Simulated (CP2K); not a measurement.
## Cd2TeO: one setting at a time in CP2K

Simulated with CP2K 2026.2. This is a test of settings. The cell was built from a prototype and was relaxed with r2SCAN in plane waves (unnamed code). It may be hypothetical. All runs are without spin polarisation.

The symmetry is P3m1 (No. 156, trigonal); conventional cell a = 4.036 Å, c = 6.931 Å, 24.45 Å³ an atom. O is surrounded by 4 Cd at 2.15–2.37 Å; Te is surrounded by 4 Cd at 2.75–2.86 Å; Cd is surrounded by 1 O at 2.15 Å and 3 Te at 2.75 Å; Cd is surrounded by 3 O at 2.37 Å and 1 Te at 2.86 Å.

The base run uses PBE in the SZV-MOLOPT-SR basis.

```
&GLOBAL
 PROJECT run
 RUN_TYPE ENERGY_FORCE
 PRINT_LEVEL LOW
&END GLOBAL
&FORCE_EVAL
 METHOD QS
 STRESS_TENSOR ANALYTICAL
 &DFT
  BASIS_SET_FILE_NAME BASIS_MOLOPT
  POTENTIAL_FILE_NAME GTH_POTENTIALS
  &QS
   EXTRAPOLATION USE_GUESS
  &END QS
  &MGRID
   CUTOFF 500
   REL_CUTOFF 50
  &END MGRID
  &XC
   &XC_FUNCTIONAL PBE
   &END XC_FUNCTIONAL
  &END XC
  &KPOINTS
   SCHEME MONKHORST-PACK 5 5 3
   SYMMETRY F
   FULL_GRID F
  &END KPOINTS
  &SCF
   ADDED_MOS 10
   EPS_SCF 1e-6
   MAX_SCF 80
   &DIAGONALIZATION
   &END DIAGONALIZATION
   &MIXING
    METHOD BROYDEN_MIXING
    ALPHA 0.3
   &END MIXING
   &SMEAR
    METHOD FERMI_DIRAC
    ELECTRONIC_TEMPERATURE [K] 232
   &END SMEAR
   &PRINT
    &ITERATION_INFO
    &END ITERATION_INFO
   &END PRINT
  &END SCF
  &PRINT
   &BAND_STRUCTURE
    FILE_NAME bands.bs
    ADDED_MOS 6
    &KPOINT_SET
     UNITS B_VECTOR
     SPECIAL_POINT 0.00000000 0.00000000 0.00000000
     NPOINTS 0
    &END KPOINT_SET
    &KPOINT_SET
     UNITS B_VECTOR
     SPECIAL_POINT 0.50000000 0.00000000 0.00000000
     NPOINTS 0
    &END KPOINT_SET
    &KPOINT_SET
     UNITS B_VECTOR
     SPECIAL_POINT 0.33333333 0.33333333 0.00000000
     NPOINTS 0
    &END KPOINT_SET
    &KPOINT_SET
     UNITS B_VECTOR
     SPECIAL_POINT 0.00000000 0.00000000 0.50000000
     NPOINTS 0
    &END KPOINT_SET
    &KPOINT_SET
     UNITS B_VECTOR
     SPECIAL_POINT 0.50000000 0.00000000 0.50000000
     NPOINTS 0
    &END KPOINT_SET
    &KPOINT_SET
     UNITS B_VECTOR
     SPECIAL_POINT 0.33333333 0.33333333 0.50000000
     NPOINTS 0
    &END KPOINT_SET
    &KPOINT_SET
     UNITS B_VECTOR
     SPECIAL_POINT 0.20000000 0.00000000 0.00000000
     NPOINTS 0
    &END KPOINT_SET
   &END BAND_STRUCTURE
  &END PRINT
 &END DFT
 &SUBSYS
  &CELL
   A 4.03627319 0.00000000 0.00000000
   B -2.01813659 3.49551512 0.00000000
   C -0.00000000 0.00000000 6.93096047
  &END CELL
  &COORD
   SCALED
   O 0.66666667 0.33333333 0.00472256
   Te 0.33333333 0.66666667 0.48197679
   Cd 0.66666667 0.33333333 0.69382804
   Cd 0.33333333 0.66666667 0.06947261
  &END COORD
  &KIND O
   BASIS_SET SZV-MOLOPT-SR-GTH
   POTENTIAL GTH-PBE
  &END KIND
  &KIND Te
   BASIS_SET SZV-MOLOPT-SR-GTH
   POTENTIAL GTH-PBE
  &END KIND
  &KIND Cd
   BASIS_SET SZV-MOLOPT-SR-GTH
   POTENTIAL GTH-PBE
  &END KIND
 &END SUBSYS
 &PRINT
  &STRESS_TENSOR
  &END STRESS_TENSOR
  &FORCES
  &END FORCES
 &END PRINT
&END FORCE_EVAL
```

Command: `cp2k.psmp -i run.inp`. It took 12 s on 2 threads of Arm Neoverse N1, on a shared host, peak memory 0.33 GiB.

It converged with no gap (an overlap of 0.19 eV at the points read) and a pressure of 5.91 GPa (positive in compression). Pressures on CP2K's grid carry noise of some tenths of a GPa.

Each further run moved one setting: XC_FUNCTIONAL (functional, with the PBE potentials kept); CUTOFF (density grid cutoff in Ry); EPS_SCF (SCF threshold); REL_CUTOFF (grid cutoff relative to the Gaussians, in Ry); ALPHA (mixing weight); ELECTRONIC_TEMPERATURE (smearing temperature in K). Changes are from the base run, which isn't itself converged in every setting; energies of another Hamiltonian, functional, basis or charge aren't compared, and those at a high electronic temperature are mostly its entropy term. CP2K's gap is over the listed points.

| setting | how it ended | gap change (eV) | energy change (meV/atom) | pressure change (GPa) | time (s) |
| --- | --- | --- | --- | --- | --- |
| XC_FUNCTIONAL = PADE | converged | -0.18 | – | -3.81 | 9.8 |
| CUTOFF = 200 | converged | 0.00 | -2.5 | 0.02 | 8.7 |
| EPS_SCF = 1e-9 | converged | 0.00 | 0.0 | 0.00 | 18 |
| REL_CUTOFF = 80 | converged | 0.00 | 0.0 | 0.00 | 16 |
| ALPHA = 0.05 | converged | 0.00 | 0.0 | 0.00 | 27 |
| ELECTRONIC_TEMPERATURE = 20000 (poor on purpose) | converged | 0.19 | -1405.5 | 11.63 | 13 |

EPS_SCF = 1e-9 changes nothing that matters here. REL_CUTOFF = 80 changes nothing that matters here. ALPHA = 0.05 changes nothing that matters here.

Spin-orbit coupling is left out, which matters wherever the heavy atoms make up the band edges.
